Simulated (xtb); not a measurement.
# AlSnH5S (SMILES [AlH2][S][SnH3]) at GFN2-xTB

Wanted: a geometry optimisation of AlSnH5S. 

The results are computed with xtb 6.7.1 later snapshot.

3 further runs of the same task are left out: 3 set aside as unsound or not needed.

### 1 The molecule

The species is AlSnH5S (8 atoms), meant as a singlet with charge 0. As SMILES, `[AlH2][S][SnH3]`. All atoms were displaced at random from a relaxed shape. The run starts from this shape.

Bond lengths: Al1–S2 2.138 Å, S2–Sn3 2.446 Å, Al1–H4 1.495 Å, Al1–H5 1.480 Å, Sn3–H6 1.533 Å, Sn3–H7 1.780 Å, Sn3–H8 1.756 Å. Angles: Al1–S2–Sn3 112.4°, S2–Al1–H4 117.2°, S2–Al1–H5 122.4°, S2–Sn3–H6 116.9°, S2–Sn3–H7 98.8°, S2–Sn3–H8 104.1°, H4–Al1–H5 118.8°, H6–Sn3–H7 114.8°, H6–Sn3–H8 119.4°, H7–Sn3–H8 99.6°.

### 2 A geometry optimisation at GFN2-xTB

input.inp reads:

```
$chrg 0
$spin 0
$opt
   hessian=swart
$end
```

mol.xyz reads:

```xyz
8

Al    -1.08933000     1.03883000    -1.51213000
S     -1.20672000     0.04817000     0.37863000
Sn     0.91680000    -0.97730000     1.02881000
H     -1.46149000     0.24487000    -2.72262000
H     -0.98370000     2.51076000    -1.63004000
H      1.47576000    -2.06118000     0.10071000
H      0.45956000    -1.54641000     2.65181000
H      1.93104000     0.38608000     1.47120000
```

Started as:

```
$ xtb mol.xyz -o normal -I input.inp > run.log 2> xtb.err
```

The log of the run:

```text
* xtb version 6.7.1
   ID    Z sym.   atoms
    1   13 Al     1
    2   16 S      2
    3   50 Sn     3
    4    1 H      4-8

           -------------------------------------------------
          |                Calculation Setup                |
           -------------------------------------------------

          program call               : xtb mol.xyz -o normal -I input.inp
          coordinate file            : mol.xyz
          omp threads                :                     1

           -------------------------------------------------
          |                 G F N 2 - x T B                 |
           -------------------------------------------------

      * Hamiltonian:
        H0-scaling (s, p, d)           1.850000    2.230000    2.230000
        zeta-weighting                 0.500000
      * Dispersion:
        s8                             2.700000
        a1                             0.520000
        a2                             5.000000
        s9                             5.000000
      * Repulsion:
        kExp                           1.500000    1.000000
        rExp                           1.000000
      * Coulomb:
        alpha                          2.000000
        third order                    shell-resolved
        anisotropic                    true
        a3                             3.000000
        a5                             4.000000
        cn-shift                       1.200000
        cn-exp                         4.000000
        max-rad                        5.000000

          ...................................................
          :                      SETUP                      :
          :.................................................:
          :  # basis functions                  35          :
          :  # atomic orbitals                  32          :
          :  # shells                           14          :
          :  # electrons                        18          :
          :  max. iterations                   250          :
          :  Hamiltonian                  GFN2-xTB          :
          :  restarted?                      false          :
          :  GBSA solvation                  false          :
          :  PC potential                    false          :
          :  electronic temp.          300.0000000     K    :
          :  accuracy                    1.0000000          :
          :  -> integral cutoff          0.2500000E+02      :
          :  -> integral neglect         0.1000000E-07      :
          :  -> SCF convergence          0.1000000E-05 Eh   :
          :  -> wf. convergence          0.1000000E-03 e    :
          :  Broyden damping             0.4000000          :
          :  net charge                          0          :
          :  unpaired electrons                  0          :
          ...................................................

 iter      E             dE          RMSdq      gap      omega  full diag
   1     -8.9509755 -0.895098E+01  0.203E+01    3.77       0.0  T
   2     -9.0039610 -0.529855E-01  0.183E+01    3.58       1.0  T
   3     -9.0145068 -0.105458E-01  0.788E+00    3.64       1.0  T
[... 10 lines of this table left out ...]
  14     -9.0338716 -0.845173E-10  0.162E-04    3.72     218.7  T

   *** convergence criteria satisfied after 14 iterations ***

         #    Occupation            Energy/Eh            Energy/eV
      -------------------------------------------------------------
         1        2.0000           -0.8013030             -21.8046
       ...           ...                  ...                  ...
         3        2.0000           -0.5204409             -14.1619
         4        2.0000           -0.4831144             -13.1462
         5        2.0000           -0.4547519             -12.3744
[... 8 lines of this table left out ...]
        14                         -0.1784393              -4.8556
       ...                                ...                  ...
        32                          1.2177353              33.1363
      -------------------------------------------------------------
                  HL-Gap            0.1368513 Eh            3.7239 eV
             Fermi-level           -0.3278992 Eh           -8.9226 eV

 SCC (total)                   0 d,  0 h,  0 min,  0.005 sec
 SCC setup                      ...        0 min,  0.000 sec (  1.234%)
 Dispersion                     ...        0 min,  0.000 sec (  0.469%)
 classical contributions        ...        0 min,  0.000 sec (  0.128%)
 integral evaluation            ...        0 min,  0.001 sec ( 13.825%)
 iterations                     ...        0 min,  0.003 sec ( 60.388%)
 molecular gradient             ...        0 min,  0.001 sec ( 22.194%)
 printout                       ...        0 min,  0.000 sec (  1.521%)

[... 3 lines left out ...]
         :: total energy              -8.981215450814 Eh    ::
[... 32 lines left out ...]
          :   energy convergence         0.5000000E-05 Eh   :
          :   grad. convergence          0.1000000E-02 Eh/α :
[... 26 lines left out ...]
 * total energy  :    -8.9812155 Eh     change       -0.1033129E-10 Eh
[... 16 lines left out ...]
 * total energy  :    -8.9902698 Eh     change       -0.9054330E-02 Eh
[... 16 lines left out ...]
 * total energy  :    -8.9950983 Eh     change       -0.4828552E-02 Eh
[... 16 lines left out ...]
 * total energy  :    -8.9958553 Eh     change       -0.7569452E-03 Eh
[... 16 lines left out ...]
 * total energy  :    -8.9959744 Eh     change       -0.1190975E-03 Eh
[... 16 lines left out ...]
 * total energy  :    -8.9960630 Eh     change       -0.8865808E-04 Eh
[... 16 lines left out ...]
 * total energy  :    -8.9961240 Eh     change       -0.6099231E-04 Eh
[... 16 lines left out ...]
 * total energy  :    -8.9961423 Eh     change       -0.1829202E-04 Eh
[... 16 lines left out ...]
 * total energy  :    -8.9961512 Eh     change       -0.8876184E-05 Eh
[... 16 lines left out ...]
 * total energy  :    -8.9961586 Eh     change       -0.7387548E-05 Eh
[... 16 lines left out ...]
 * total energy  :    -8.9961641 Eh     change       -0.5525945E-05 Eh
[... 18 lines left out ...]
 * total energy  :    -8.9961650 Eh     change       -0.8521435E-06 Eh
[... 4 lines left out ...]
   *** GEOMETRY OPTIMIZATION CONVERGED AFTER 12 ITERATIONS ***
[... 2 lines left out ...]
 total energy gain   :        -0.0149495 Eh       -9.3810 kcal/mol
[... 15 lines left out ...]
 final structure:
[... 30 lines left out ...]
          |                Final Singlepoint                |
[... 18 lines left out ...]
          :  -> SCF convergence          0.1000000E-05 Eh   :
          :  -> wf. convergence          0.1000000E-03 e    :
[... 10 lines left out ...]
   *** convergence criteria satisfied after 3 iterations ***
[... 16 lines left out ...]
 SCC (total)                   0 d,  0 h,  0 min,  0.003 sec
 SCC setup                      ...        0 min,  0.000 sec (  7.687%)
 Dispersion                     ...        0 min,  0.000 sec (  0.505%)
 classical contributions        ...        0 min,  0.000 sec (  0.242%)
 integral evaluation            ...        0 min,  0.001 sec ( 22.503%)
 iterations                     ...        0 min,  0.001 sec ( 27.534%)
 molecular gradient             ...        0 min,  0.001 sec ( 38.667%)
 printout                       ...        0 min,  0.000 sec (  2.410%)

         :::::::::::::::::::::::::::::::::::::::::::::::::::::
         ::                     SUMMARY                     ::
         :::::::::::::::::::::::::::::::::::::::::::::::::::::
         :: total energy              -8.996164959745 Eh    ::
         :: gradient norm              0.000316620025 Eh/a0 ::
         :: HOMO-LUMO gap              3.822776605233 eV    ::
         ::.................................................::
         :: SCC energy                -9.036060073365 Eh    ::
         :: -> isotropic ES            0.035006617381 Eh    ::
         :: -> anisotropic ES          0.001677318474 Eh    ::
         :: -> anisotropic XC         -0.006389921859 Eh    ::
         :: -> dispersion             -0.005042584787 Eh    ::
         :: repulsion energy           0.039895113620 Eh    ::
         :: add. restraining           0.000000000000 Eh    ::
         :: total charge              -0.000000000000 e     ::
         :::::::::::::::::::::::::::::::::::::::::::::::::::::

           -------------------------------------------------
          |                Property Printout                |
           -------------------------------------------------

    * Orbital Energies and Occupations

         #    Occupation            Energy/Eh            Energy/eV
      -------------------------------------------------------------
         1        2.0000           -0.7985474             -21.7296
         2        2.0000           -0.7004954             -19.0614
         3        2.0000           -0.5179515             -14.0942
[... 16 lines of this table left out ...]
        20                         -0.0510084              -1.3880
       ...                                ...                  ...
        32                          1.0812772              29.4230
      -------------------------------------------------------------
                  HL-Gap            0.1404845 Eh            3.8228 eV
             Fermi-level           -0.3281193 Eh           -8.9286 eV

     #   Z          covCN         q      C6AA      α(0)
     1  13          2.621     0.416    92.970    19.698
     2  16          1.721    -0.333   155.545    20.993
     3  50          3.690     0.126   328.721    33.075
[... 4 lines of this table left out ...]
     8   1          0.931     0.028     2.614     2.528

 Mol. C6AA /au·bohr⁶  :       2543.674025
 Mol. C8AA /au·bohr⁸  :     175832.902927
 Mol. α(0) /au        :         90.085519

Wiberg/Mayer (AO) data.
largest (>0.10) Wiberg bond orders for each atom

 ---------------------------------------------------------------------------
     #   Z sym  total        # sym  WBO       # sym  WBO       # sym  WBO
 ---------------------------------------------------------------------------
     1  13      3.150 --     2      1.248     4      0.896     5      0.895
     2  16      2.255 --     1      1.248     3      0.685
     3  50      2.924 --     7      0.719     8      0.718     6      0.718
                             2      0.685
     4   1      0.975 --     1      0.896
     5   1      0.975 --     1      0.895
     6   1      0.999 --     3      0.718
     7   1      0.997 --     3      0.719
     8   1      0.999 --     3      0.718
 ---------------------------------------------------------------------------

Topologies differ in total number of bonds
Writing topology from bond orders to xtbtopo.mol

molecular dipole:
                 x           y           z       tot (Debye)
 q only:        0.988      -0.462       0.416
   full:        0.630      -0.066      -0.172       1.668
molecular quadrupole (traceless):
                xx          xy          yy          xz          yz          zz
 q only:        0.405      -1.352      -0.314       1.809      -1.207      -0.091
  q+dip:       -1.352       0.258       1.205       0.801       0.527       0.146
   full:        4.395      -2.535      -2.304       2.191      -1.320      -2.091

           -------------------------------------------------
          |                Geometry Summary                 |
           -------------------------------------------------

      molecular mass/u    :      182.7961423
   center of mass at/Å    :        0.1742836      -0.4174861       0.6018073
  moments of inertia/u·Å² :        0.4822297E+02   0.4163675E+03   0.4500309E+03
rotational constants/cm⁻¹ :        0.3495768E+00   0.4048738E-01   0.3745883E-01

 * 7 selected distances

     #   Z          #   Z                                           value/Å
     1  13          2  16                                         2.1738083
     2  16          3  50                                         2.4077602 (max)
     1  13          4   1                                         1.5359427 (min)
     1  13          5   1                                         1.5362007
     3  50          6   1                                         1.6776921
     3  50          7   1                                         1.6668950
     3  50          8   1                                         1.6779615

 * 4 distinct bonds (by element types)

   Z      Z             #   av. dist./Å        max./Å        min./Å
   1 H   13 Al          2     1.5360717     1.5362007     1.5359427
  13 Al  16 S           1     2.1738083     2.1738083     2.1738083
   1 H   50 Sn          3     1.6741829     1.6779615     1.6668950
  16 S   50 Sn          1     2.4077602     2.4077602     2.4077602

optimized geometry written to: xtbopt.xyz

           -------------------------------------------------
          | TOTAL ENERGY               -8.996164959745 Eh   |
          | GRADIENT NORM               0.000316620025 Eh/α |
          | HOMO-LUMO GAP               3.822776605233 eV   |
           -------------------------------------------------

------------------------------------------------------------------------
------------------------------------------------------------------------
 total:
 * wall-time:     0 d,  0 h,  0 min,  0.062 sec
 *  cpu-time:     0 d,  0 h,  0 min,  0.062 sec
 * ratio c/w:     1.000 speedup
 SCF:
 * wall-time:     0 d,  0 h,  0 min,  0.005 sec
 *  cpu-time:     0 d,  0 h,  0 min,  0.005 sec
 * ratio c/w:     1.000 speedup
 ANC optimizer:
 * wall-time:     0 d,  0 h,  0 min,  0.049 sec
 *  cpu-time:     0 d,  0 h,  0 min,  0.049 sec
 * ratio c/w:     1.000 speedup
```

Standard error:

```text
normal termination of xtb
```

It also wrote xtbopt.xyz:

```text
8
 energy: -8.996164959745 gnorm: 0.000316620025 xtb: 6.7.1
Al          -1.16918477719558        1.01606578015412       -1.50410012587606
S           -1.25335765503659        0.02135286770933        0.42693656527463
Sn           0.85902729928363       -0.87517389734963        1.15589303233671
H           -1.36035385039527        0.21905865667203       -2.80308186212703
H           -0.97111163100050        2.53727439532436       -1.58536295681040
H            1.45626521343464       -2.02863735360804        0.09406476426498
H            0.46929044964730       -1.57290102844030        2.61870552642840
H            2.01134495126239        0.32678057953814        1.36331505650877
```

Run time: 0.075 s. Hardware: 1 thread of Arm Neoverse V1, shared host.

Steps, from the record of the run:

| step | energy from the first frame kept (eV) |
| --- | --- |
| 0 | 0.0000 |
| 1 | -0.2464 |
| 2 | -0.3778 |
| 3 | -0.3984 |
| 4 | -0.4016 |
| 5 | -0.4040 |
| 6 | -0.4057 |
| 7 | -0.4062 |
| 8 | -0.4064 |
| 9 | -0.4066 |
| 10 | -0.4068 |
| 11 | -0.4068 |

After the run. Bond lengths: Al1–S2 2.174 Å, S2–Sn3 2.408 Å, Al1–H4 1.536 Å, Al1–H5 1.536 Å, Sn3–H6 1.678 Å, Sn3–H7 1.667 Å, Sn3–H8 1.678 Å. Angles: Al1–S2–Sn3 113.9°, S2–Al1–H4 120.6°, S2–Al1–H5 120.3°, S2–Sn3–H6 112.1°, S2–Sn3–H7 102.5°, S2–Sn3–H8 111.9°, H4–Al1–H5 119.0°, H6–Sn3–H7 110.5°, H6–Sn3–H8 109.0°, H7–Sn3–H8 110.6°.

### 3 Results

Level: GFN2-xTB.

| quantity | value |
| --- | --- |
| total energy at the end | -8.99616 Eh |
| dipole moment | 1.67 D |
| HOMO energy | -10.84 eV |
| LUMO energy | -7.02 eV |
| HOMO–LUMO gap | 3.82 eV |
| dispersion energy | -13.24 kJ/mol |
| mean polarisability (D4 model) | 90.1 bohr³ |

In words: At the final geometry: Bond lengths: Al1–S2 2.174 Å, S2–Sn3 2.408 Å, Al1–H4 1.536 Å, Al1–H5 1.536 Å, Sn3–H6 1.678 Å, Sn3–H7 1.667 Å, Sn3–H8 1.678 Å. Angles: Al1–S2–Sn3 113.9°, S2–Al1–H4 120.6°, S2–Al1–H5 120.3°, S2–Sn3–H6 112.1°, S2–Sn3–H7 102.5°, S2–Sn3–H8 111.9°, H4–Al1–H5 119.0°, H6–Sn3–H7 110.5°, H6–Sn3–H8 109.0°, H7–Sn3–H8 110.6°. The optimisation took 12 steps and changed the energy by -0.407 eV. Mulliken charges run from -0.33 on S2 to +0.42 on Al1.
